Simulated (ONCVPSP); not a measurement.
**Thorium: generating and testing an ONCV potential**

Task: generate the file, and judge it by its errors in other configurations, its logarithmic derivatives, its ghosts and its cutoff.

The numbers are computed with ONCVPSP 4.0.1 (PBEsol, scalar-relativistic, spin-unpolarised reference atom).

## (1) Settings

Typed settings, in words:

| Quantity | Value |
| --- | --- |
| element | thorium (Th, Z = 90) |
| type | optimised norm-conserving Vanderbilt (ONCV) |
| frozen core | [Xe] 4f14 5d10 |
| valence charge | 12 |
| reference configuration | 6s2 6p6 6d2 7s1 (charge +1) |
| partial waves | 6s+7s: rc 2.45 bohr, ncon 4, nbas 7, qcut 6.2 1/bohr, 2 projectors; 6p: rc 2.90 bohr, ncon 4, nbas 8, qcut 5.2 1/bohr, 2 projectors, debl 3 Ha; 6d: rc 3.60 bohr, ncon 4, nbas 9, qcut 4.1 1/bohr, 2 projectors, debl 2 Ha; f scattering state at 0.43 Ha: rc 3.30 bohr, ncon 4, nbas 7, qcut 3.8 1/bohr, 2 projectors, debl 2.5 Ha |
| local potential | polynomial inside 2.20 bohr (lpopt 5, dvloc0 4 Ha) |
| core correction | Teter function, fcfact 4, rcfact 1.1 |

## (2) Generation

Contents of Th.dat:

```
# ATOM AND REFERENCE CONFIGURATION
# atsym  z   nc   nv     iexc    psfile
  Th 90.00   13    4  -116133      upf
#
#   n    l    f
    1    0    2.00
    2    0    2.00
    2    1    6.00
    3    0    2.00
    3    1    6.00
    3    2   10.00
    4    0    2.00
    4    1    6.00
    4    2   10.00
    4    3   14.00
    5    0    2.00
    5    1    6.00
    5    2   10.00
    6    0    2.00
    6    1    6.00
    6    2    2.00
    7    0    1.00
#
# PSEUDOPOTENTIAL AND OPTIMIZATION
# lmax
    3
#
#   l,   rc,      ep,       ncon, nbas, qcut
    0    2.45    0.00    4    7    6.20
    1    2.90    0.00    4    8    5.20
    2    3.60    0.00    4    9    4.10
    3    3.30    0.43    4    7    3.80
#
# LOCAL POTENTIAL
# lloc, lpopt,  rc(5),   dvloc0
    4    5    2.20    4.00
#
# VANDERBILT-KLEINMAN-BYLANDER PROJECTORs
# l, nproj, debl
    0    2    0.80
    1    2    3.00
    2    2    2.00
    3    2    2.50
#
# MODEL CORE CHARGE
# icmod, fcfact, rcfact
    3    4.00    1.10
#
# LOG DERIVATIVE ANALYSIS
# epsh1, epsh2, depsh
   -3.00    5.00    0.02
#
# OUTPUT GRID
# rlmax, drl
    6.00    0.01
#
# TEST CONFIGURATIONS
# ncnf
    4
# nvcnf
#   n    l    f
    4
    6    0    2.00
    6    1    6.00
    6    2    2.00
    7    0    2.00
#
    4
    6    0    2.00
    6    1    6.00
    6    2    2.00
    7    0    0.00
#
    4
    6    0    2.00
    6    1    6.00
    6    2    1.00
    7    0    0.00
#
    5
    6    0    2.00
    6    1    6.00
    6    2    2.00
    7    0    0.00
    7    1    1.00
#
```

The run is started by

```sh
$ oncvpsp.x < Th.dat > Th.out
```

The output, Th.out (without the consistency checks and plot data):

```text
ONCVPSP  (Optimized Norm-Conservinng Vanderbilt PSeudopotential)
scalar-relativistic version 4.0.1

#   n    l    f        energy (Ha)
    1    0    2.00    -4.0436784E+03
    2    0    2.00    -7.5002241E+02
    2    1    6.00    -6.2743997E+02
    3    0    2.00    -1.8814021E+02
    3    1    6.00    -1.5393475E+02
    3    2   10.00    -1.2332864E+02
    4    0    2.00    -4.7456408E+01
    4    1    6.00    -3.6278050E+01
    4    2   10.00    -2.4713716E+01
    4    3   14.00    -1.2329416E+01
    5    0    2.00    -1.0631397E+01
    5    1    6.00    -7.2230527E+00
    5    2   10.00    -3.5617341E+00
    6    0    2.00    -1.9104996E+00
    6    1    6.00    -1.0791249E+00
    6    2    2.00    -3.1908940E-01
    7    0    1.00    -3.4929832E-01

Reference configufation results
  iterations    24
  all-electron total energy (Ha)   -2.64407935D+04

Begin loop to  construct optimized pseudo wave functions
and semi-local pseudopoentials for all angular momenta

Calculating optimized projector #   1

 for l=   0

    Fraction of norm inside rc  0.956395
    Optimizing pswf for qcut=   6.19 a_B^-1,  ecut=  19.17 Ha
    Residual kinetic energy error=  1.02D-07 Ha

    Energy error per electron        Cutoff
         Ha          eV             Ha
         0.01000     0.27211        8.66
         0.00100     0.02721       11.34
         0.00010     0.00272       13.58
         0.00001     0.00027       15.58

Calculating optimized projector #   2

 for l=   0

    Fraction of norm inside rc  0.106135
    Optimizing pswf for qcut=   6.19 a_B^-1,  ecut=  19.17 Ha
    Residual kinetic energy error=  6.06D-08 Ha

    Energy error per electron        Cutoff
         Ha          eV             Ha
         0.01000     0.27211        7.71
         0.00100     0.02721       10.88
         0.00010     0.00272       13.44
         0.00001     0.00027       15.61

   Wellstate for l =  1  n =  9
     eigenvalue =   1.9209
     asymptotic potential =   2.4209
     half-point radius =  5.0246

Calculating optimized projector #   1

 for l=   1

    Fraction of norm inside rc  0.936989
    Optimizing pswf for qcut=   5.19 a_B^-1,  ecut=  13.49 Ha
    Residual kinetic energy error=  5.24D-08 Ha

    Energy error per electron        Cutoff
         Ha          eV             Ha
         0.01000     0.27211        3.26
         0.00100     0.02721        6.23
         0.00010     0.00272        9.00
         0.00001     0.00027       10.69

Calculating optimized projector #   2

 for l=   1

    Fraction of norm inside rc  0.165306
    Optimizing pswf for qcut=   5.19 a_B^-1,  ecut=  13.49 Ha
    Residual kinetic energy error=  1.03D-05 Ha

    Energy error per electron        Cutoff
         Ha          eV             Ha
         0.01000     0.27211        5.14
         0.00100     0.02721        9.45
         0.00010     0.00272       11.70
         0.00001     0.00027       14.54

   Wellstate for l =  2  n =  9
     eigenvalue =   1.6809
     asymptotic potential =   2.1809
     half-point radius =  6.0859

Calculating optimized projector #   1

 for l=   2

    Fraction of norm inside rc  0.766558
    Optimizing pswf for qcut=   4.09 a_B^-1,  ecut=   8.38 Ha
    Residual kinetic energy error=  3.48D-08 Ha

    Energy error per electron        Cutoff
         Ha          eV             Ha
         0.01000     0.27211        3.32
         0.00100     0.02721        4.62
         0.00010     0.00272        5.70
         0.00001     0.00027        6.57

Calculating optimized projector #   2

 for l=   2

    Fraction of norm inside rc  0.220751
    Optimizing pswf for qcut=   4.09 a_B^-1,  ecut=   8.38 Ha
    Residual kinetic energy error=  5.10D-06 Ha

    Energy error per electron        Cutoff
         Ha          eV             Ha
         0.01000     0.27211        4.43
         0.00100     0.02721        6.11
         0.00010     0.00272        7.10
         0.00001     0.00027        8.38

WARNING wellstate: localized bound state found for n= 5 l= 3
WARNING this state with energy -0.36145043
WARNING will be used for the first projector

   Wellstate for l =  3  n =  9
     eigenvalue =   2.1385
     asymptotic potential =   2.6385
     half-point radius =  6.3324

Calculating optimized projector #   1

 for l=   3

    Fraction of norm inside rc  0.967283
    Optimizing pswf for qcut=   3.79 a_B^-1,  ecut=   7.20 Ha
    Residual kinetic energy error=  1.36D-02 Ha

    Energy error per electron        Cutoff
         Ha          eV             Ha
         0.01000     0.27211        7.77
         0.00100     0.02721       17.34
         0.00010     0.00272       21.04
         0.00001     0.00027       33.32

Calculating optimized projector #   2

 for l=   3

    Fraction of norm inside rc  0.164857
    Optimizing pswf for qcut=   3.79 a_B^-1,  ecut=   7.20 Ha
    Residual kinetic energy error=  2.66D-01 Ha

    Energy error per electron        Cutoff
         Ha          eV             Ha
         0.01000     0.27211       21.78
         0.00100     0.02721       25.96
         0.00010     0.00272       33.76
         0.00001     0.00027       49.64

Construct Vanderbilt / Kleinmman-Bylander projectors

B matrix Hermiticity error, ll=   0
   1   2    1.6365E-04

  Orthonormal projector coefficients -1.4265E+01 -1.3435E+00

B matrix Hermiticity error, ll=   1
   1   2    2.5014E-04

  Orthonormal projector coefficients -9.2560E-01  8.4910E-01

B matrix Hermiticity error, ll=   2
   1   2    8.7972E-05

  Orthonormal projector coefficients -6.8097E-01  2.3518E-01

B matrix Hermiticity error, ll=   3
   1   2   -2.0609E-04

  Orthonormal projector coefficients -3.9664E+00 -2.0202E+00

Model core correction analysis
  based on d2Exc/dn_idn_j

d2excae - all-electron derivatives

   -2.353130D-02   -1.895762D-02   -6.472409D-03   -2.093745D-03
   -1.895765D-02   -2.025639D-02   -1.161493D-02   -4.084421D-03
   -6.472336D-03   -1.161459D-02   -1.862685D-02   -1.791221D-02
   -2.093444D-03   -4.082822D-03   -1.790532D-02   -2.830378D-02

d2excps - pseudofunction derivatives with no core correction

   -3.538678D-02   -2.612705D-02   -8.727428D-03   -3.592622D-03
   -2.612825D-02   -2.335192D-02   -1.247826D-02   -5.083356D-03
   -8.727800D-03   -1.247792D-02   -1.864910D-02   -1.808201D-02
   -3.592626D-03   -5.081803D-03   -1.807509D-02   -2.847839D-02

rms 2nd derivative error    4.116997E-03

rmatch, rhocmatch    1.3420    3.0270

Teter function model core charge with specified parameters

d2excps - pseudofunction derivatives with core correction

   -2.892761D-02   -2.244203D-02   -8.175258D-03   -2.762750D-03
   -2.244250D-02   -2.131871D-02   -1.222307D-02   -4.599736D-03
   -8.175421D-03   -1.222274D-02   -1.864636D-02   -1.800463D-02
   -2.762544D-03   -4.598135D-03   -1.799771D-02   -2.837373D-02

rms 2nd derivative error    1.976779E-03

Pseudoatom total energy  -35.928256

Diagnostic tests using Vanderbilt-Kleinman-Bylander pseudopotentials
  1 or more projectors used as specified by nproj input data

   l    rcore       rmatch      e in        delta e   norm test  slope test

   0   2.4554981   2.5300523  -1.9104996   0.0000016   1.0001327   1.0001270
   0   2.4554981   2.5300523  -0.3492983   0.0000018   1.0000280   1.0000235

   1   2.9032408   2.9913895  -1.0791249   0.0000002   1.0000828   1.0000831
   1   2.9032408   2.9913895   1.9208751   0.0000027   1.0001118   1.0001118

   2   3.6008942   3.7102252  -0.3190894  -0.0000002   1.0000213   1.0000253
   2   3.6008942   3.7102252   1.6809106   0.0000016   1.0000766   1.0000766

   3   3.3116058   3.4121533  -0.3614504  -0.0000002   1.0000247   1.0000282
   3   3.3116058   3.4121533   2.1385496   0.0000227   1.0000832   1.0000832

 Testing for bound ghosts
   n   l    E NL Schr. Eq   E Basis Diag.   E Cutoff

       0                       -9.177220     31.66  WARNING - GHOST(-)
   1   0       -1.910498       -1.910492     31.66
   2   0       -0.349297       -0.341644     31.66

   2   1       -1.079125       -1.079123     36.15

   3   2       -0.319090       -0.319064     34.22

   4   3       -0.361451       -0.361377     27.16

 Testing for highly-localized positive-energy ghosts
       l    <radius>/rc     E Basis Diag.   E Cutoff

Test configuration 0

   n   l     f        eae           eps        diff
   1   0  2.0000-4043.67835733
   2   0  2.0000 -750.02241200
   2   1  6.0000 -627.43996843
   3   0  2.0000 -188.14020555
   3   1  6.0000 -153.93474940
   3   2 10.0000 -123.32863621
   4   0  2.0000  -47.45640830
   4   1  6.0000  -36.27804975
   4   2 10.0000  -24.71371584
   4   3 14.0000  -12.32941610
   5   0  2.0000  -10.63139687
   5   1  6.0000   -7.22305271
   5   2 10.0000   -3.56173409
   6   0  2.0000   -1.91049961   -1.91049796    1.65D-06
   6   1  6.0000   -1.07912492   -1.07912474    1.86D-07
   6   2  2.0000   -0.31908940   -0.31908961   -2.13D-07
   7   0  1.0000   -0.34929832   -0.34929655    1.77D-06

    Total energies and differences
      AE_ref= -2.64407935D+04  AE_tst= -2.64407935D+04  dif=  0.00D+00
      PS_ref= -3.59282560D+01  PS_tst= -3.59282560D+01  dif=  1.35D-13
      PSP excitation error= -1.35D-13

Test configuration 1

   n   l     f        eae           eps        diff
   1   0  2.0000-4043.45462757
   2   0  2.0000 -749.79951678
   2   1  6.0000 -627.21707231
   3   0  2.0000 -187.91722871
   3   1  6.0000 -153.71177180
   3   2 10.0000 -123.10571625
   4   0  2.0000  -47.23340115
   4   1  6.0000  -36.05505643
   4   2 10.0000  -24.49074794
   4   3 14.0000  -12.10644432
   5   0  2.0000  -10.40862770
   5   1  6.0000   -7.00039851
   5   2 10.0000   -3.33938779
   6   0  2.0000   -1.68885195   -1.68844940    4.03D-04
   6   1  6.0000   -0.85806932   -0.85797653    9.28D-05
   6   2  2.0000   -0.11402577   -0.11412724   -1.01D-04
   7   0  2.0000   -0.16345139   -0.16339392    5.75D-05

    Total energies and differences
      AE_ref= -2.64407935D+04  AE_tst= -2.64410482D+04  dif= -2.55D-01
      PS_ref= -3.59282560D+01  PS_tst= -3.61830079D+01  dif= -2.55D-01
      PSP excitation error=  5.18D-05

Test configuration 2

   n   l     f        eae           eps        diff
   1   0  2.0000-4043.93598506
   2   0  2.0000 -750.27895290
   2   1  6.0000 -627.69650509
   3   0  2.0000 -188.39678286
   3   1  6.0000 -154.19132394
   3   2 10.0000 -123.58514972
   4   0  2.0000  -47.71292640
   4   1  6.0000  -36.53453403
   4   2 10.0000  -24.97015760
   4   3 14.0000  -12.58585816
   5   0  2.0000  -10.88731499
   5   1  6.0000   -7.47872304
   5   2 10.0000   -3.81683841
   6   0  2.0000   -2.16371921   -2.16416756   -4.48D-04
   6   1  6.0000   -1.33001293   -1.33011576   -1.03D-04
   6   2  2.0000   -0.54745499   -0.54729693    1.58D-04

    Total energies and differences
      AE_ref= -2.64407935D+04  AE_tst= -2.64403451D+04  dif=  4.48D-01
      PS_ref= -3.59282560D+01  PS_tst= -3.54796099D+01  dif=  4.49D-01
      PSP excitation error= -1.74D-04

Test configuration 3

   n   l     f        eae           eps        diff
   1   0  2.0000-4044.29274873
   2   0  2.0000 -750.63746680
   2   1  6.0000 -628.05497258
   3   0  2.0000 -188.75445440
   3   1  6.0000 -154.54895962
   3   2 10.0000 -123.94303685
   4   0  2.0000  -48.06961302
   4   1  6.0000  -36.89110331
   4   2 10.0000  -25.32669211
   4   3 14.0000  -12.94233770
   5   0  2.0000  -11.24178564
   5   1  6.0000   -7.83251484
   5   2 10.0000   -4.16963741
   6   0  2.0000   -2.50873230   -2.50779385    9.38D-04
   6   1  6.0000   -1.66353050   -1.66332478    2.06D-04
   6   2  1.0000   -0.83996406   -0.84011380   -1.50D-04

    Total energies and differences
      AE_ref= -2.64407935D+04  AE_tst= -2.64396538D+04  dif=  1.14D+00
      PS_ref= -3.59282560D+01  PS_tst= -3.47882837D+01  dif=  1.14D+00
      PSP excitation error= -2.01D-04

Test configuration 4

   n   l     f        eae           eps        diff
   1   0  2.0000-4043.72656418
   2   0  2.0000 -750.07037081
   2   1  6.0000 -627.48788104
   3   0  2.0000 -188.18835094
   3   1  6.0000 -153.98288886
   3   2 10.0000 -123.37675341
   4   0  2.0000  -47.50460656
   4   1  6.0000  -36.32623423
   4   2 10.0000  -24.76188609
   4   3 14.0000  -12.37759363
   5   0  2.0000  -10.67941276
   5   1  6.0000   -7.27094337
   5   2 10.0000   -3.60937980
   6   0  2.0000   -1.95768400   -1.95734199    3.42D-04
   6   1  6.0000   -1.12470261   -1.12426280    4.40D-04
   6   2  2.0000   -0.35416654   -0.35391892    2.48D-04
   7   1  1.0000   -0.22625247   -0.22652436   -2.72D-04

    Total energies and differences
      AE_ref= -2.64407935D+04  AE_tst= -2.64406442D+04  dif=  1.49D-01
      PS_ref= -3.59282560D+01  PS_tst= -3.57792991D+01  dif=  1.49D-01
      PSP excitation error=  3.91D-04
```

It took 8.1 s on 1 thread of Intel Xeon Platinum 8488C, shared host.

The projector energies used in the f channel were -0.361, 2.139 Ha; the program set a typed value aside.

All-electron and pseudo partial waves u(r) = r·R(r), from the program's wave files:

```tsv
r (bohr)	6p AE	6p PS	6d AE	6d PS
0.180	0.0290	0.0221	0.0553	0.0015
0.360	0.1518	0.0865	0.1225	0.0116
0.540	-0.3915	0.1871	-0.1839	0.0372
0.720	-0.4048	0.3137	-0.3065	0.0818
0.900	-0.0569	0.4522	-0.2251	0.1454
1.080	0.3374	0.5862	-0.0480	0.2241
1.260	0.6334	0.6996	0.1450	0.3113
1.440	0.8038	0.7791	0.3151	0.3994
1.620	0.8682	0.8173	0.4486	0.4804
1.800	0.8580	0.8136	0.5441	0.5484
1.980	0.8016	0.7736	0.6059	0.5993
2.160	0.7210	0.7074	0.6400	0.6316
2.340	0.6312	0.6263	0.6526	0.6462
2.520	0.5418	0.5407	0.6490	0.6453
2.700	0.4582	0.4580	0.6339	0.6322
2.880	0.3830	0.3830	0.6107	0.6100
3.060	0.3173	0.3172	0.5821	0.5819
3.240	0.2609	0.2609	0.5501	0.5500
3.420	0.2133	0.2133	0.5162	0.5162
3.600	0.1735	0.1734	0.4815	0.4815
3.780	0.1405	0.1405	0.4469	0.4468
3.960	0.1133	0.1133	0.4128	0.4128
4.140	0.0911	0.0911	0.3797	0.3797
4.320	0.0730	0.0730	0.3480	0.3480
4.500	0.0584	0.0583	0.3178	0.3178
4.680	0.0465	0.0465	0.2894	0.2894
```

Densities times 4π (e/bohr³); a dash where the program caps the true core:

```tsv
r (bohr)	pseudo valence	true core	model core
0.180	0.1633	–	11.55
0.540	1.162	–	7.887
0.900	2.619	–	3.566
1.260	3.059	4.812	0.9874
1.620	2.306	0.6127	0.1384
1.980	1.329	0.07573	0.004906
2.340	0.6733	0.009399	0.0001693
2.700	0.3368	0.001179	8.407e-05
3.060	0.179	0.0001496	4.948e-06
3.420	0.1021	1.926e-05	5.955e-06
3.780	0.06092	2.466e-06	3.228e-07
4.140	0.03709	3e-07	7.679e-07
4.500	0.02262	0	0
```

## (3) Transferability, from the output's test configurations

Energies count from the reference configuration 6s2 6p6 6d2 7s1; the error is all-electron less pseudo.

| valence configuration | charge | ΔE all-electron (eV) | error AE − PS (meV) |
| --- | --- | --- | --- |
| 6s2 6p6 6d2 7s2 | 0 | -6.931 | +1.4 |
| 6s2 6p6 6d2 7s0 | +2 | 12.204 | -4.7 |
| 6s2 6p6 6d1 7s0 | +3 | 31.015 | -5.5 |
| 6s2 6p6 6d2 7s0 7p1 | +1 | 4.064 | +11 |

## (4) Scattering by logarithmic derivatives

Taken from the files of the generation run. The phase is arctan(r·R′/R) of the radial function R, unwrapped, with energies in Ha. A pole is an energy at which the radial function vanishes at the test radius. The pseudo phase is shifted by a multiple of π to meet the all-electron one at the reference energy. Levels narrower than the energy grid can be missing from the poles. The last column is the largest difference on the grid between −0.5 and +0.5 Ha.

| channel | radius (bohr) | reference (Ha) | poles AE | poles PS | window around the reference with phases within 0.05 rad (Ha) | largest difference near zero (rad) |
| --- | --- | --- | --- | --- | --- | --- |
| s | 2.49 | -0.35 | -1.71, 2.83 | -1.71, 2.87 | below 4.9 | 0.001 |
| p | 2.94 | -1.08 | -0.91, 2.21 | -0.91, 2.21 | below 3.6 | 0.028 |
| d | 3.64 | -0.32 | -0.10, 1.83, 4.81 | -0.10, 1.83, 4.42 | below 2.8 | 0.004 |
| f | 3.35 | -0.36 | -0.32, 1.31, 3.97 | -0.32, 1.47 | -0.4 to -0.2 | 0.785 |

Phases (rad) along the scan:

```tsv
E (Ha)	f AE	f PS	d AE	d PS
-2.98	1.430	1.429	1.436	1.436
-2.54	1.416	1.415	1.421	1.421
-2.10	1.398	1.397	1.400	1.400
-1.66	1.371	1.370	1.368	1.368
-1.22	1.326	1.328	1.307	1.307
-0.78	1.225	1.235	1.122	1.121
-0.34	-1.469	-1.466	-1.107	-1.107
0.10	-2.350	-2.127	-1.727	-1.728
0.54	-4.226	-3.686	-2.592	-2.611
0.98	-4.605	-4.496	-4.428	-4.430
1.42	-4.740	-4.696	-4.632	-4.632
1.86	-4.883	-4.868	-4.718	-4.718
2.30	-5.605	-5.555	-4.797	-4.799
2.74	-7.556	-7.431	-4.967	-4.997
3.18	-7.745	-7.665	-6.968	-7.316
3.62	-7.815	-7.742	-7.681	-7.730
4.06	-7.863	-7.782	-7.781	-7.813
4.50	-7.911	-7.809	-7.829	-7.862
4.94	-7.988	-7.830	-7.864	-7.915
```

## (5) Convergence and ghost test

Read off the output, the cutoffs (Ha) at which the residual kinetic energy of the hardest occupied pseudo-wave falls to 1 and 0.1 mHa per electron: 11 Ha and 14 Ha.

The program's own ghost test: GHOST(-) flagged for s at -249.7 eV; no localised positive-energy state flagged.

Cutoff (Ha) at which the first wave of each channel reaches a given error (Ha per electron):

```tsv
error	s	p	d	f
1.0e-02	8.7	3.3	3.3	7.8
3.2e-03	10.1	4.0	4.0	14.9
1.0e-03	11.3	6.2	4.6	17.3
3.2e-04	12.6	8.0	5.1	19.3
1.0e-04	13.6	9.0	5.7	21.0
3.2e-05	14.6	10.0	6.2	26.5
1.0e-05	15.6	10.7	6.6	33.3
```

## (6) Summary of results

| quantity | value |
| --- | --- |
| cutoffs for 1 and 0.1 mHa per electron, occupied waves | 11 Ha and 14 Ha |
| bound ghosts | s at -249.72 eV |
| GHOST(+) flags | none at low energy |
| largest test error (AE − PS) | +11 meV, for 6s2 6p6 6d2 7s0 7p1 |
| largest phase difference near zero energy, channels read | 0.785 rad |
| rms error of d²Exc/dn², without and with the model core | 4.12 and 1.98 mHa |
| projector energies reset by the program | f: -0.361, 2.139 Ha |

In words: A bound ghost (s) makes it unfit for use: electrons can fall into a state that the atom doesn't have. The worst unpolarised test, 6s2 6p6 6d2 7s0 7p1, is off by 11 meV on 4.1 eV; by total energies transferability rates as good. Atomic tests can pass in spite of a ghost, since they solve only for the levels asked. The potential is soft on the atom at that tolerance: the looser tolerance needs 11 Ha. That counts occupied waves only; other projectors can need more. Near zero energy the largest phase difference among the channels read is 0.78 rad, in the f channel. These are tests on the free atom; a crystal test is still owed.
